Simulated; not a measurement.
This script for the DFT code, driven from Python starts 8 runs on C2H5FSb, SMILES C[CH2][Sb][F]. What input does the engine get in each?

`scan.py`:
```python
"""Stretching a bond of C2H5FSb, the rest held rigid."""

import dft as az
import numpy as np

BASIS_SET = "def2-SVP"
FUNCTIONAL = "b3lyp"
VDW = "d3bj"

geometry = (
    az.Crystal.molecule()
    .atom("C", (0.3627, 1.0349, 0.4275))
    .atom("C", (0.2335, -0.327, -0.1621))
    .atom("Sb", (-1.8553, -0.9935, -0.2414))
    .atom("F", (-1.2093, -2.7387, -1.0179))
    .atom("H", (-0.0942, 1.0816, 1.4296))
    .atom("H", (-0.2687, 1.7979, -0.2182))
    .atom("H", (1.3992, 1.4169, 0.4496))
    .atom("H", (0.6915, -0.3129, -1.1975))
    .atom("H", (0.829, -1.0054, 0.5132))
)

symbols = [site.symbol for site in geometry.cartesian_sites]
start = np.array([site.position_ang for site in geometry.cartesian_sites])
axis = (start[2] - start[1]) / np.linalg.norm(start[2] - start[1])
moving = [2, 3]
lengths, energies = [1.931, 2.018, 2.106, 2.194, 2.282, 2.37, 2.457, 2.589], []
for length in lengths:
    xyz = start.copy()
    xyz[moving] += (length - np.linalg.norm(start[2] - start[1])) * axis
    point = az.Crystal.molecule()
    for symbol, place in zip(symbols, xyz):
        point = point.atom(symbol, place.tolist())
    calculation = (
        point.calculation()
        .basis(gaussian=BASIS_SET)
        .functional(FUNCTIONAL, dispersion=VDW)
        .spin("collinear", total=1)
    )
    data = calculation.run(threads=1).report
    energies.append(data["free_energy_ev"])
    print(f"r = {length:6.3f} A  E = {energies[-1]:.5f} eV  <S^2> = {abs(data['mean_field']['state']['spin_squared']):.3f}")

# quartic fit about the minimum
fit = np.polynomial.Polynomial.fit(lengths, np.array(energies) - min(energies), 4).convert()
roots = [r.real for r in fit.deriv().roots() if abs(r.imag) < 1e-9 and fit.deriv(2)(r.real) > 0]
r_e = min(roots, key=lambda r: abs(r - lengths[int(np.argmin(energies))]))
print(f"minimum of the fit at {r_e:.4f} A, force constant {fit.deriv(2)(r_e):.2f} eV/A^2")
```

Run 1:
```yaml
crystal:
  periodic: [false, false, false]
  atoms:
    - { symbol: C, position_ang: [0.3627, 1.0349, 0.4275] }
    - { symbol: C, position_ang: [0.2335, -0.327, -0.1621] }
    - { symbol: Sb, position_ang: [-1.6049181783129485, -0.9136074855637593, -0.23189440901006167] }
    - { symbol: F, position_ang: [-0.9589181783129486, -2.6588074855637593, -1.0083944090100616] }
    - { symbol: H, position_ang: [-0.0942, 1.0816, 1.4296] }
    - { symbol: H, position_ang: [-0.2687, 1.7979, -0.2182] }
    - { symbol: H, position_ang: [1.3992, 1.4169, 0.4496] }
    - { symbol: H, position_ang: [0.6915, -0.3129, -1.1975] }
    - { symbol: H, position_ang: [0.829, -1.0054, 0.5132] }
basis:
  gaussian:
    orbitals: def2-SVP
hamiltonian:
  xc: b3lyp
  dispersion: d3bj
magnetization:
  spin_polarized: true
  initial_magnetization: 1.0
```

Run 2, against run 1:
```diff
-    - { symbol: Sb, position_ang: [-1.6049181783129485, -0.9136074855637593, -0.23189440901006167] }
-    - { symbol: F, position_ang: [-0.9589181783129486, -2.6588074855637593, -1.0083944090100616] }
+    - { symbol: Sb, position_ang: [-1.6877469621105798, -0.9400367197657514, -0.2350389525542747] }
+    - { symbol: F, position_ang: [-1.04174696211058, -2.6852367197657516, -1.0115389525542746] }
```

Run 3, against run 1:
```diff
-    - { symbol: Sb, position_ang: [-1.6049181783129485, -0.9136074855637593, -0.23189440901006167] }
-    - { symbol: F, position_ang: [-0.9589181783129486, -2.6588074855637593, -1.0083944090100616] }
+    - { symbol: Sb, position_ang: [-1.771527800894391, -0.966769738268916, -0.23821964027715684] }
+    - { symbol: F, position_ang: [-1.1255278008943912, -2.711969738268916, -1.0147196402771568] }
```

Run 4, against run 1:
```diff
-    - { symbol: Sb, position_ang: [-1.6049181783129485, -0.9136074855637593, -0.23189440901006167] }
-    - { symbol: F, position_ang: [-0.9589181783129486, -2.6588074855637593, -1.0083944090100616] }
+    - { symbol: Sb, position_ang: [-1.8553086396782024, -0.9935027567720807, -0.241400328000039] }
+    - { symbol: F, position_ang: [-1.2093086396782025, -2.7387027567720805, -1.017900328000039] }
```

Run 5, against run 1:
```diff
-    - { symbol: Sb, position_ang: [-1.6049181783129485, -0.9136074855637593, -0.23189440901006167] }
-    - { symbol: F, position_ang: [-0.9589181783129486, -2.6588074855637593, -1.0083944090100616] }
+    - { symbol: Sb, position_ang: [-1.9390894784620136, -1.0202357752752453, -0.24458101572292115] }
+    - { symbol: F, position_ang: [-1.2930894784620137, -2.7654357752752454, -1.021081015722921] }
```

Run 6, against run 1:
```diff
-    - { symbol: Sb, position_ang: [-1.6049181783129485, -0.9136074855637593, -0.23189440901006167] }
-    - { symbol: F, position_ang: [-0.9589181783129486, -2.6588074855637593, -1.0083944090100616] }
+    - { symbol: Sb, position_ang: [-2.022870317245825, -1.0469687937784098, -0.2477617034458033] }
+    - { symbol: F, position_ang: [-1.376870317245825, -2.79216879377841, -1.0242617034458033] }
```

Run 7, against run 1:
```diff
-    - { symbol: Sb, position_ang: [-1.6049181783129485, -0.9136074855637593, -0.23189440901006167] }
-    - { symbol: F, position_ang: [-0.9589181783129486, -2.6588074855637593, -1.0083944090100616] }
+    - { symbol: Sb, position_ang: [-2.1056991010434563, -1.073398027980402, -0.25090624699001635] }
+    - { symbol: F, position_ang: [-1.4596991010434563, -2.818598027980402, -1.0274062469900163] }
```

Run 8, against run 1:
```diff
-    - { symbol: Sb, position_ang: [-1.6049181783129485, -0.9136074855637593, -0.23189440901006167] }
-    - { symbol: F, position_ang: [-0.9589181783129486, -2.6588074855637593, -1.0083944090100616] }
+    - { symbol: Sb, position_ang: [-2.231370359219173, -1.113497555735149, -0.25567727857433953] }
+    - { symbol: F, position_ang: [-1.5853703592191732, -2.858697555735149, -1.0321772785743395] }
```

`python scan.py` gives:
```text
r =  1.931 A  E = -11407.97490 eV  <S^2> = 0.752
r =  2.018 A  E = -11408.33322 eV  <S^2> = 0.752
r =  2.106 A  E = -11408.50795 eV  <S^2> = 0.752
r =  2.194 A  E = -11408.55043 eV  <S^2> = 0.752
r =  2.282 A  E = -11408.50127 eV  <S^2> = 0.753
r =  2.370 A  E = -11408.38960 eV  <S^2> = 0.753
r =  2.457 A  E = -11408.23847 eV  <S^2> = 0.753
r =  2.589 A  E = -11407.96530 eV  <S^2> = 0.755
minimum of the fit at 2.1845 A, force constant 12.43 eV/A^2
```

Reading the output:
- Total energies depend on the basis set; only differences at equal settings carry meaning.
- The rest of the molecule is held rigid at a force-field or estimated start geometry, and the basis set is modest; single-reference methods fail as a bond breaks.
- def2 sets replace the cores of elements past krypton by effective core potentials.
- The species is open-shell (spin multiplicity 2).
- b3lyp holds the VWN-RPA fit, as in Gaussian; the form of ORCA and Turbomole is b3lyp5.
- Spin-orbit coupling of the heavy open-shell atom is left out.
- The whole script took 46 s on 1 thread of Arm Neoverse V2 (shared host), peak memory 0.33 GiB.
